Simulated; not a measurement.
**C6H8 (cis-2,3,4-hexatriene) at HF/STO-3G**

Aim: the electronic atomisation energy of C6H8 (cis-2,3,4-hexatriene) at HF/STO-3G, from 3 runs. 

Program for the calculation: unnamed code.

8 further runs of the same task are left out: 8 set aside as unsound or not needed.

## (1) Starting point

C6H8 has 14 atoms, charge 0, and is taken as a singlet. SMILES: `CC=C=C=CC`. Geometry: relaxed at PBE0-D4/def2-TZVP.

Bond lengths: C1–C2 1.493 Å, C2–C3 1.314 Å, C3–C4 1.264 Å, C4–C5 1.314 Å, C5–C6 1.493 Å, C1–H7 1.095 Å, C1–H8 1.090 Å, C1–H9 1.095 Å, C2–H10 1.089 Å, C5–H11 1.089 Å, C6–H12 1.095 Å, C6–H13 1.095 Å, C6–H14 1.090 Å. Some angles: C1–C2–C3 124.7°, C2–C3–C4 179.8°, C3–C4–C5 179.8°, C4–C5–C6 124.7°, C1–C2–H10 117.1°, C3–C2–H10 118.2°, C2–C1–H7 110.7°, C2–C1–H8 111.4°, C2–C1–H9 110.7°, C4–C5–H11 118.2°.

## (2) A single-point energy at HF/STO-3G

job.yaml reads:

```yaml
crystal:
  periodic: [false, false, false]
  atoms:
    - {symbol: C, position_ang: [2.751990, 0.646710, 0.298930]}
    - {symbol: C, position_ang: [1.919740, -0.574760, 0.509220]}
    - {symbol: C, position_ang: [0.624820, -0.643510, 0.299360]}
    - {symbol: C, position_ang: [-0.621200, -0.706280, 0.096480]}
    - {symbol: C, position_ang: [-1.916160, -0.768100, -0.115310]}
    - {symbol: C, position_ang: [-2.754700, 0.369300, -0.597000]}
    - {symbol: H, position_ang: [3.542990, 0.454950, -0.433430]}
    - {symbol: H, position_ang: [2.147980, 1.482550, -0.053250]}
    - {symbol: H, position_ang: [3.247990, 0.942290, 1.229210]}
    - {symbol: H, position_ang: [2.432070, -1.468470, 0.862190]}
    - {symbol: H, position_ang: [-2.423610, -1.713320, 0.071340]}
    - {symbol: H, position_ang: [-3.545420, 0.600070, 0.124330]}
    - {symbol: H, position_ang: [-3.251290, 0.112860, -1.538510]}
    - {symbol: H, position_ang: [-2.155190, 1.265720, -0.753570]}
basis:
  gaussian:
    orbitals: STO-3G
hamiltonian:
  xc: hf
accuracy: high
output: {orbitals: {seedname: orbitals}}
```

Started as:

```bash
$ dft run job.yaml --threads 1 --pin off --max-ram 2610MiB --events-out events.jsonl --progress --plain --runs-dir runs
```

Log:

```text
Warning: RAYON_NUM_THREADS=1 ignored (pool sized by the plan → 1); use --threads N
Functional definition: HF
  name "HF"
  exchange = exact_x
  correlation = 0
773 factors; integrals over basis functions are off by at most 2.0e-8 eV
mean field evaluation 1: about -6228.3138 eV, gradient 1.8e1 eV
mean field evaluation 2: about -6228.5278 eV, gradient 1.8e1 eV
mean field evaluation 4: about -6229.8611 eV, gradient 2.4e0 eV
mean field evaluation 8: about -6229.8815 eV, gradient 1.4e-2 eV
mean field -6229.88147568 eV, -228.9439214661 hartree, gradient 4.3e-8 eV, S^2 0.000000; 0 other end points of the search recorded, 0 dependent functions left out
reference -6229.88147568 eV, -228.9439214661 hartree; 22, 22 occupied and 16, 16 virtual orbitals, 773 factors
Total energy: -6229.88147568 eV, -228.9439214661 hartree
```

Wall time 0.5 s (1 thread of Arm Neoverse V1, shared host).

## (3) The C atom

input.yaml reads:

```yaml
crystal:
  periodic: [false, false, false]
  atoms:
    - symbol: C
      position_ang: [0.000000, 0.000000, 0.000000]
basis:
  gaussian:
    orbitals: STO-3G
magnetization:
  spin_polarized: true
  initial_magnetization: 2
hamiltonian:
  xc: hf
accuracy: high
```

Started as:

```bash
$ dft run input.yaml --threads 1 --pin off --max-ram 2610MiB --events-out events.jsonl --progress --plain --runs-dir runs
```

Log:

```text
Warning: RAYON_NUM_THREADS=1 ignored (pool sized by the plan → 1); use --threads N
[... 4 set-up lines as earlier in the session ...]
15 factors; integrals over basis functions are off by at most 9.8e-10 eV
mean field evaluation 1: about -1012.2198 eV, gradient 0.0e0 eV
mean field evaluation 2: about -1012.2198 eV, gradient 0.0e0 eV
mean field -1012.21982732 eV, -37.1983925466 hartree, gradient 0.0e0 eV, S^2 2.000000; 2 other end points of the search recorded, 0 dependent functions left out
reference -1012.21982732 eV, -37.1983925466 hartree; 4, 2 occupied and 1, 3 virtual orbitals, 15 factors
Total energy: -1012.21982732 eV, -37.1983925466 hartree
```

It took 0.04 s on 1 thread of Arm Neoverse V1, shared host.

## (4) The H atom at the same level

job.yaml reads:

```yaml
crystal:
  periodic: [false, false, false]
  atoms:
    - {symbol: H, position_ang: [0.000000, 0.000000, 0.000000]}
basis:
  gaussian: {orbitals: STO-3G}
magnetization: {spin_polarized: true, initial_magnetization: 1}
hamiltonian: {xc: hf}
accuracy: high
```

Run the same way, it converges to -0.46658 Eh (log not shown).

## (5) Summary of results

At HF/STO-3G:

```
                     quantity          value
       molecule: total energy  -228.94392 Eh
        molecule: HOMO energy       -6.53 eV
        molecule: LUMO energy        5.84 eV
      molecule: HOMO–LUMO gap       12.37 eV
         C atom: total energy   -37.19839 Eh
                 C atom: ⟨S²⟩          2.000
         H atom: total energy    -0.46658 Eh
                 H atom: ⟨S²⟩          0.750
electronic atomisation energy      54.992 eV
```

What this shows: Taking the molecule apart into free atoms costs 54.99 eV (5306 kJ/mol), before zero-point energy and without spin-orbit coupling. Hartree–Fock lacks the correlation of the bonding pairs, which as a rule makes this value much too low; in minimal bases other errors can mask that. In a minimal basis such a difference can be off by several eV, whatever the method.
